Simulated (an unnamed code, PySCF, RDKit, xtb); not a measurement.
# CH2ClISi: a search for the lowest isomer, part 2 of 2

Only the formula CH2ClISi is given. Aim: find the structure of lowest free energy at 298.15 K, then its properties.

xtb, the unnamed code and PySCF; isolated molecules. The steps go on from the part before.

### Step 11. c391 at CCSD(T)/def2-SVP

Input file input.yaml:

```yaml
crystal:
  periodic: [false, false, false]
  atoms:
    - {symbol: C, position_ang: [0.949556, -0.464697, -0.606376]}
    - {symbol: Cl, position_ang: [-1.273323, -0.938527, 1.411790]}
    - {symbol: I, position_ang: [1.603209, 1.359249, 0.406570]}
    - {symbol: Si, position_ang: [-0.863202, 0.126187, -0.365601]}
    - {symbol: H, position_ang: [1.375023, -0.408811, -1.617476]}
    - {symbol: H, position_ang: [1.336215, -1.318772, -0.034059]}
basis:
  gaussian:
    orbitals: def2-SVP
correlation:
  method: ccsd_t
  frozen_orbitals: {I: 4, H: 0, C: 1, Si: 5, Cl: 5}
```

Started as:

```bash
$ dft run input.yaml --threads 1 --pin off --max-ram 2610MiB --events-out events.jsonl --progress --plain --runs-dir runs
```

Log, shortened:

```text
Warning: RAYON_NUM_THREADS=1 ignored (pool sized by the plan → 1); use --threads N
Functional definition: HF
  name "HF"
[...]
912 factors; integrals over basis functions are off by at most 1.0e-3 eV
[...]
mean field -29493.18073204 eV, -1083.8544007065 hartree, gradient 2.1e-6 eV, S^2 0.000000; 0 other end points of the search recorded, 0 dependent functions left out
15 core orbitals not correlated: weight in the atoms' cores, before any rotation towards them, 1.000 or more for the frozen orbitals, at most 0.000 for the correlated occupied ones
reference -29493.18073204 eV, -1083.8544007065 hartree; 17, 17 occupied and 54, 54 virtual orbitals, 912 factors
second order -12.86895983 eV of doubles, -0.00000000 eV of singles
cycle   1  -13.52967891 eV  change   -6.6e-1 eV  update   9.7e-2
[...]
cycle   9  -13.97450982 eV  change    1.6e-6 eV  update   3.1e-5
perturbative correction -0.44139588 eV, -0.0162209994 hartree
Total energy: -29507.59663774 eV, -1084.3841754697 hartree
```

It took 16 s on 1 thread of Intel Xeon at 2.50GHz (Skylake/Cascade Lake), shared host.

For c666a, c357a the log finds that unrestricted Hartree-Fock orbitals lie lower, a sign to watch the closed-shell reference there.

### Step 12. Free energies and the winner

Energies in kcal/mol from c666a; G adds the thermal terms to the CCSD(T)/def2-SVP + MP2/def2-TZVPP - MP2/def2-SVP energy.

```
label                SMILES     spin  PBE0-D3(BJ)/def2-SVP  HF/def2-SVP  MP2/def2-SVP  CCSD(T)/def2-SVP + MP2/def2-TZVPP - MP2/def2-SVP     G  share at equilibrium     T1
c666a           C=[Si](Cl)I  singlet                   0.0          0.0           0.0                                               0.0   0.0               100.0 %  0.011
 c391  [Cl][Si]1[CH2][I]1 ‡  singlet                  12.6         12.9          16.1                                              12.2  12.4               < 0.1 %  0.011
c357a              Cl[Si]CI  singlet                  17.5         13.4          19.4                                              17.6  18.0               < 0.1 %  0.011
```

‡ marks the bonded skeleton alone, with all bonds drawn single: no Lewis structure was assigned that passes a check against the bond lengths.

Lowest found: c666a, `C=[Si](Cl)I`, a singlet of point group Cs. Bond lengths: C1–Si4 1.695 Å, Cl2–Si4 2.044 Å, I3–Si4 2.405 Å, C1–H5 1.093 Å, C1–H6 1.092 Å. Angles: C1–Si4–Cl2 123.7°, C1–Si4–I3 124.5°, Cl2–Si4–I3 111.9°, Si4–C1–H5 121.0°, Si4–C1–H6 120.7°, H5–C1–H6 118.3°.

```xyz
6

C    -1.6725    1.4848   -0.0113
Cl   -1.0100    1.0878   -3.2193
I     1.8247    0.9204   -0.8624
Si   -0.5331    1.2108   -1.2360
H    -2.7323    1.6089   -0.2466
H    -1.3636    1.5416    1.0348
```

### Step 13. Density, orbitals and dipole (PBE0/def2-TZVPD)

Input file input.yaml:

```yaml
crystal:
  periodic: [false, false, false]
  atoms:
    - {symbol: C, position_ang: [-1.672476, 1.484769, -0.011257]}
    - {symbol: Cl, position_ang: [-1.010039, 1.087781, -3.219310]}
    - {symbol: I, position_ang: [1.824673, 0.920373, -0.862382]}
    - {symbol: Si, position_ang: [-0.533131, 1.210761, -1.236041]}
    - {symbol: H, position_ang: [-2.732278, 1.608880, -0.246605]}
    - {symbol: H, position_ang: [-1.363554, 1.541572, 1.034750]}
basis:
  gaussian:
    orbitals: def2-TZVPD
hamiltonian:
  xc: pbe0
output:
  forces: true
  orbitals: {seedname: orbitals}
```

Started as:

```bash
$ dft run input.yaml --threads 1 --pin off --max-ram 2610MiB --events-out events.jsonl --progress --plain --runs-dir runs
```

Log, shortened:

```text
Warning: RAYON_NUM_THREADS=1 ignored (pool sized by the plan → 1); use --threads N
[... 2 set-up lines as earlier in the session ...]
[...]
1339 factors; their error is unknown
[...]
mean field -29564.61184206 eV, -1086.4794455821 hartree, gradient 5.2e-5 eV, S^2 0.000000; 0 other end points of the search recorded, 0 dependent functions left out
[...]
reference -29564.61188127 eV, -1086.4794470229 hartree; 32, 32 occupied and 171, 171 virtual orbitals, 1339 factors
Total energy: -29564.61188127 eV, -1086.4794470229 hartree
Atom 0 at    -1.672476     1.484769    -0.011257 Å, force    -0.091663     0.015533     0.030743 eV/Å
Atom 1 at    -1.010039     1.087781    -3.219310 Å, force     0.070309     0.021610     0.327824 eV/Å
Atom 2 at     1.824673     0.920373    -0.862382 Å, force    -0.129094     0.014566    -0.034732 eV/Å
Atom 3 at    -0.533131     1.210761    -1.236041 Å, force    -0.071455     0.001128    -0.089666 eV/Å
Atom 4 at    -2.732278     1.608880    -0.246605 Å, force     0.320248    -0.035412     0.093224 eV/Å
Atom 5 at    -1.363554     1.541572     1.034750 Å, force    -0.098344    -0.017425    -0.327392 eV/Å
Dipole moment:     0.126190    -0.015281     0.022603 e Å
```

It took 26 s on 1 thread of Intel Xeon at 2.50GHz (Skylake/Cascade Lake), shared host; peak memory 0.54 GiB.

### Step 14. Frequencies after a tight-binding relaxation (GFN2-xTB)

Input file start.xyz:

```xyz
6
c666a
C     -1.672476     1.484769    -0.011257
Cl    -1.010039     1.087781    -3.219310
I      1.824673     0.920373    -0.862382
Si    -0.533131     1.210761    -1.236041
H     -2.732278     1.608880    -0.246605
H     -1.363554     1.541572     1.034750
```

Started as:

```bash
$ xtb start.xyz --gfn 2 --ohess tight
```

Log, shortened:

```text
* xtb version 6.7.1
[...]
          :  # basis functions                  36          :
[...]
          :  # electrons                        24          :
[...]
          :  Hamiltonian                  GFN2-xTB          :
[...]
          :  net charge                          0          :
          :  unpaired electrons                  0          :
[...]
   *** convergence criteria satisfied after 18 iterations ***
[...]
   *** GEOMETRY OPTIMIZATION CONVERGED AFTER 8 ITERATIONS ***
[...]
   *** convergence criteria satisfied after 3 iterations ***
[...]
         ::                     SUMMARY                     ::
         :::::::::::::::::::::::::::::::::::::::::::::::::::::
         :: total energy             -13.270477670483 Eh    ::
         :: gradient norm              0.000292679221 Eh/a0 ::
         :: HOMO-LUMO gap              3.252323090244 eV    ::
         ::.................................................::
         :: SCC energy               -13.359585584717 Eh    ::
         :: -> isotropic ES            0.020800637312 Eh    ::
         :: -> anisotropic ES         -0.005062797814 Eh    ::
         :: -> anisotropic XC         -0.015015498391 Eh    ::
         :: -> dispersion             -0.005394410302 Eh    ::
         :: repulsion energy           0.089107914234 Eh    ::
         :: add. restraining           0.000000000000 Eh    ::
         :: total charge              -0.000000000000 e     ::
         :::::::::::::::::::::::::::::::::::::::::::::::::::::
[...]
        12        2.0000           -0.3596985              -9.7879 (HOMO)
        13                         -0.2401783              -6.5356 (LUMO)
[...]
     #   Z          covCN         q      C6AA      α(0)
     1   6 C        2.739    -0.243    34.533     9.622
     2  17 Cl       0.830    -0.204   105.491    15.712
     3  53 I        0.889    -0.171   384.532    33.852
     4  14 Si       2.555     0.466   176.910    29.176
     5   1 H        0.926     0.070     2.081     2.256
     6   1 H        0.926     0.081     1.964     2.192
[...]
          | TOTAL ENERGY              -13.270477670519 Eh   |
          | TOTAL ENTHALPY            -13.236940748204 Eh   |
          | TOTAL FREE ENERGY         -13.276672323175 Eh   |
          | GRADIENT NORM               0.000292680941 Eh/α |
[...]
```

### Step 15. Electronic excitations (TD-B3LYP/def2-SVPD)

An in-house driver calls PySCF's response routines at TD-B3LYP/def2-SVPD; it has no typed input.

Log:

```text
coarse grid: 30880 points
cycle   1  E = -1083.5786718278  dE = -2.816e+01  |g| = 3.406e+00  |ddm| = 1.222e+01
cycle   2  E = -1072.6299734737  dE =  1.095e+01  |g| = 4.768e+00  |ddm| = 1.383e+01
cycle   3  E = -1083.6689015753  dE = -1.104e+01  |g| = 2.411e+00  |ddm| = 9.488e+00
cycle   4  E = -1086.2046370471  dE = -2.536e+00  |g| = 1.119e+00  |ddm| = 4.186e+00
cycle   5  E = -1086.4481402379  dE = -2.435e-01  |g| = 6.829e-01  |ddm| = 1.934e+00
cycle   6  E = -1086.5885366730  dE = -1.404e-01  |g| = 2.159e-01  |ddm| = 1.141e+00
cycle   7  E = -1086.6026852605  dE = -1.415e-02  |g| = 9.842e-02  |ddm| = 4.334e-01
cycle   8  E = -1086.6059109323  dE = -3.226e-03  |g| = 2.710e-02  |ddm| = 1.652e-01
cycle   9  E = -1086.6061367023  dE = -2.258e-04  |g| = 5.273e-03  |ddm| = 4.470e-02
cycle  10  E = -1086.6061455314  dE = -8.829e-06  |g| = 1.470e-03  |ddm| = 9.341e-03
final grid: 59672 points
cycle  11  E = -1086.6061773681  dE =  4.202e-07  |g| = 1.888e-03  |ddm| = 5.692e-03
cycle  12  E = -1086.6061752420  dE =  2.126e-06  |g| = 3.195e-03  |ddm| = 6.250e-03
cycle  13  E = -1086.6061783617  dE = -3.120e-06  |g| = 6.015e-04  |ddm| = 4.077e-03
cycle  14  E = -1086.6061784739  dE = -1.122e-07  |g| = 5.008e-05  |ddm| = 7.963e-04
cycle  15  E = -1086.6061784746  dE = -7.853e-10  |g| = 5.113e-06  |ddm| = 7.177e-05
converged SCF energy = -1086.6061784746

Static polarisability (au): isotropic 91.378, principal 67.075 93.828 113.231

Singlet excitations
state   eV       nm        f      main configurations
  1   3.4869    355.6   0.00261   H->L 0.99
  2   4.8879    253.7   0.14323   H->L+1 0.74, H-1->L 0.20
  3   5.0725    244.4   0.06095   H-1->L 0.80, H->L+1 0.17
  4   5.3028    233.8   0.00855   H-2->L 0.98
  5   5.4195    228.8   0.00581   H->L+2 0.92
  6   5.6263    220.4   0.00012   H-1->L+1 1.00
  7   5.8157    213.2   0.00933   H->L+3 0.87, H->L+4 0.08
  8   6.1992    200.0   0.03373   H-2->L+1 0.88

Triplet excitations (Tamm-Dancoff, eV): 2.9615 3.0014 4.5716
```

The roots found:

```
excited state  energy (eV)  strength
            1        3.487    0.0026
            2        4.888    0.1432
            3        5.072    0.0609
            4        5.303    0.0086
            5        5.420    0.0058
            6        5.626    0.0001
            7        5.816    0.0093
            8        6.199    0.0337
```

### Step 16. The cation at the same geometry (PBE0/def2-TZVPD)

Edit input.yaml of step 13 so:

```diff
@@ -10,8 +10,5 @@
 basis:
-  gaussian:
-    orbitals: def2-TZVPD
-hamiltonian:
-  xc: pbe0
-output:
-  forces: true
-  orbitals: {seedname: orbitals}
+  gaussian: {orbitals: def2-TZVPD}
+total_charge: 1
+magnetization: {spin_polarized: true, initial_magnetization: 1}
+hamiltonian: {xc: pbe0}
```

Started as:

```bash
$ dft run input.yaml --threads 1 --pin off --max-ram 2610MiB --events-out events.jsonl --progress --plain --runs-dir runs
```

Log:

```text
Warning: RAYON_NUM_THREADS=1 ignored (pool sized by the plan → 1); use --threads N
[... 2 set-up lines as earlier in the session ...]
  parameter a = 0.25
  parameter kappa = 0.804
  parameter beta = 0.06672455060314922
  exchange = (1 - a)*pbe_x(kappa = kappa, mu = beta*pi^2/3) + a*exact_x
  correlation = pbe_c(beta = beta)
1339 factors; their error is unknown
mean field evaluation 1: about -29537.4388 eV, gradient 5.5e1 eV
mean field evaluation 2: about -29442.0946 eV, gradient 1.1e2 eV
mean field evaluation 4: about -29552.3598 eV, gradient 2.2e1 eV
mean field evaluation 8: about -29555.9748 eV, gradient 6.1e-1 eV
mean field evaluation 16: about -29556.2352 eV, gradient 1.1e-2 eV
mean field -29556.23524127 eV, -1086.1716111807 hartree, gradient 2.5e-5 eV, S^2 0.755853; 0 other end points of the search recorded, 0 dependent functions left out
reference -29556.23527612 eV, -1086.1716124617 hartree; 32, 31 occupied and 171, 172 virtual orbitals, 1339 factors
Total energy: -29556.23527612 eV, -1086.1716124617 hartree
```

Run time: 36 s. Hardware: 1 thread of Intel Xeon at 2.50GHz (Skylake/Cascade Lake), shared host; peak memory 0.65 GiB.

Difference from the parent: 8.38 eV.

### Step 17. The anion at the same geometry (PBE0/def2-TZVPD)

Edit input.yaml of step 16 so:

```diff
@@ -10,5 +10,11 @@
 basis:
-  gaussian: {orbitals: def2-TZVPD}
-total_charge: 1
-magnetization: {spin_polarized: true, initial_magnetization: 1}
-hamiltonian: {xc: pbe0}
+  gaussian:
+    orbitals: def2-TZVPD
+magnetization:
+  spin_polarized: true
+  initial_magnetization: 1
+hamiltonian:
+  xc: pbe0
+scf:
+  lower_state_search: off
+total_charge: -1
```

Started as:

```bash
$ dft run input.yaml --threads 1 --pin off --max-ram 2610MiB --events-out events.jsonl --progress --plain --runs-dir runs
```

Log, shortened:

```text
Warning: RAYON_NUM_THREADS=1 ignored (pool sized by the plan → 1); use --threads N
[... 2 set-up lines as earlier in the session ...]
[...]
1339 factors; their error is unknown
[...]
mean field -29564.88721399 eV, -1086.4895653137 hartree, gradient 9.1e-6 eV, S^2 0.765635; 0 other end points of the search recorded, 0 dependent functions left out
reference -29564.88725552 eV, -1086.4895668400 hartree; 33, 32 occupied and 170, 171 virtual orbitals, 1339 factors
Total energy: -29564.88725552 eV, -1086.4895668400 hartree
Checks for a lower state left out: stability, starts, cluster_reference, orbital_swaps, neighbouring_geometries, increment
```

It took 28 s on 1 thread of Intel Xeon at 2.50GHz (Skylake/Cascade Lake), shared host; peak memory 0.57 GiB.

Parent less the species with the added electron: 0.28 eV.

### Step 18. The triplet at the same geometry (PBE0/def2-TZVPD)

Edit input.yaml of step 17 so:

```diff
@@ -12,9 +12,6 @@
     orbitals: def2-TZVPD
+hamiltonian:
+  xc: pbe0
 magnetization:
   spin_polarized: true
-  initial_magnetization: 1
-hamiltonian:
-  xc: pbe0
-scf:
-  lower_state_search: off
-total_charge: -1
+  initial_magnetization: 2
```

Started as:

```bash
$ dft run input.yaml --threads 1 --pin off --max-ram 2610MiB --events-out events.jsonl --progress --plain --runs-dir runs
```

Log, shortened:

```text
Warning: RAYON_NUM_THREADS=1 ignored (pool sized by the plan → 1); use --threads N
[... 7 set-up lines as earlier in the session ...]
1339 factors; their error is unknown
mean field evaluation 1: about -29546.9631 eV, gradient 4.8e1 eV
mean field evaluation 2: about -29498.7209 eV, gradient 8.7e1 eV
mean field evaluation 4: about -29560.9089 eV, gradient 7.7e0 eV
mean field evaluation 8: about -29561.2644 eV, gradient 1.7e-1 eV
mean field evaluation 16: about -29561.5245 eV, gradient 4.3e-3 eV
mean field evaluation 32: about -29561.7502 eV, gradient 8.3e-5 eV
mean field -29561.75020580 eV, -1086.3742823890 hartree, gradient 9.4e-6 eV, S^2 2.011954; 2 other end points of the search recorded, 0 dependent functions left out
reference -29561.75025099 eV, -1086.3742840500 hartree; 33, 31 occupied and 170, 172 virtual orbitals, 1339 factors
Total energy: -29561.75025099 eV, -1086.3742840500 hartree
```

Wall time 80 s (1 thread of Intel Xeon at 2.50GHz (Skylake/Cascade Lake), shared host); peak memory 0.69 GiB.

It lies 2.86 eV above the singlet.

### Step 19. Stability of the closed-shell solution (PBE0/def2-SVP)

Input file calc.py:

```python
# C=[Si](Cl)I
from pyscf import gto, dft

system = gto.Mole()
system.atom = [
    ('C', (-1.672476, 1.484769, -0.011257)),
    ('Cl', (-1.010039, 1.087781, -3.219310)),
    ('I', (1.824673, 0.920373, -0.862382)),
    ('Si', (-0.533131, 1.210761, -1.236041)),
    ('H', (-2.732278, 1.608880, -0.246605)),
    ('H', (-1.363554, 1.541572, 1.034750)),
]
system.ecp = {'I': 'def2-svp'}
system.max_memory = 1860
system.verbose = 3
system.basis = 'def2-svp'
system.build()

myscf = dft.RKS(system, xc='pbe0')
myscf = myscf.density_fit(auxbasis='def2-universal-jkfit')
myscf.max_cycle = 100
myscf.grids.level = 3
myscf.kernel()
if not myscf.converged:
    myscf = myscf.newton().run(myscf.mo_coeff, myscf.mo_occ)

e_tot = myscf.e_tot
print('E = %.10f Eh' % e_tot)
mo_i, mo_e, stable_i, stable_e = myscf.stability(internal=True, external=True, return_status=True)
print('stable: internal', stable_i, 'external', stable_e)
```

Started as:

```bash
$ OMP_NUM_THREADS=1 python calc.py
```

Log:

```text
converged SCF energy = -1086.16088504147
E = -1086.1608850415 Eh
<class 'pyscf.df.df_jk.DFRKS'> wavefunction is stable in the internal stability analysis
<class 'pyscf.df.df_jk.DFRKS'> wavefunction is stable in the real -> complex stability analysis
<class 'pyscf.df.df_jk.DFRKS'> wavefunction is stable in the RHF/RKS -> UHF/UKS stability analysis
stable: internal True external True
```

### Step 20. Outcome

This closing draws on all 2 parts.

| quantity | value |
| --- | --- |
| lowest structure found | C=[Si](Cl)I, singlet, Cs |
| next finalist | [Cl][Si]1[CH2][I]1 ‡, singlet, 12.4 kcal/mol higher in G |
| share at equilibrium, among the finalists | 100.0 % |
| funnel | 29 starts, 25 minima at GFN2-xTB, 8 screening runs, 3 relaxed, 3 ranked |
| harmonic wavenumbers, lowest and highest (PBE0-D3(BJ)/def2-SVP) | 137 and 3302 cm⁻¹ |
| rotational constants, same geometry | 0.1397, 0.03697, 0.02923 cm⁻¹ |
| dipole moment (PBE0/def2-TZVPD) | 0.62 D |
| HOMO energy (PBE0/def2-TZVPD) | -6.65 eV |
| LUMO energy (PBE0/def2-TZVPD) | -1.76 eV |
| HOMO–LUMO gap (PBE0/def2-TZVPD) | 4.89 eV |
| lowest excitation (TD-B3LYP/def2-SVPD) | 3.49 eV (f = 0.003) |
| strongest of the states computed, same level | 4.89 eV (f = 0.143) |
| lowest triplet excitation, same level, Tamm-Dancoff | 2.96 eV |
| vertical ionisation energy | 8.38 eV |
| vertical electron affinity | 0.28 eV |
| vertical triplet less singlet | +2.86 eV |

In words: The lowest structure found is `C=[Si](Cl)I`. The margin of 12.4 kcal/mol over the next finalist is beyond the usual error of the last level; it says nothing of structures that weren't ranked. PBE0-D3(BJ)/def2-SVP, HF/def2-SVP and MP2/def2-SVP already put its bonding pattern lowest among the structures in one piece. Spin-orbit coupling, which matters for elements this heavy, is left out. One minimum inside the window was never screened. Lowest found is not proven lowest: the search is finite, and each finalist counts with one conformer. Patterns outside the rules of the enumeration were met only by chance. The lowest isomer need not be the one that is made and kept in a bottle, which depends on barriers.

‡ marks the bonded skeleton alone, with all bonds drawn single: no Lewis structure was assigned that passes a check against the bond lengths.
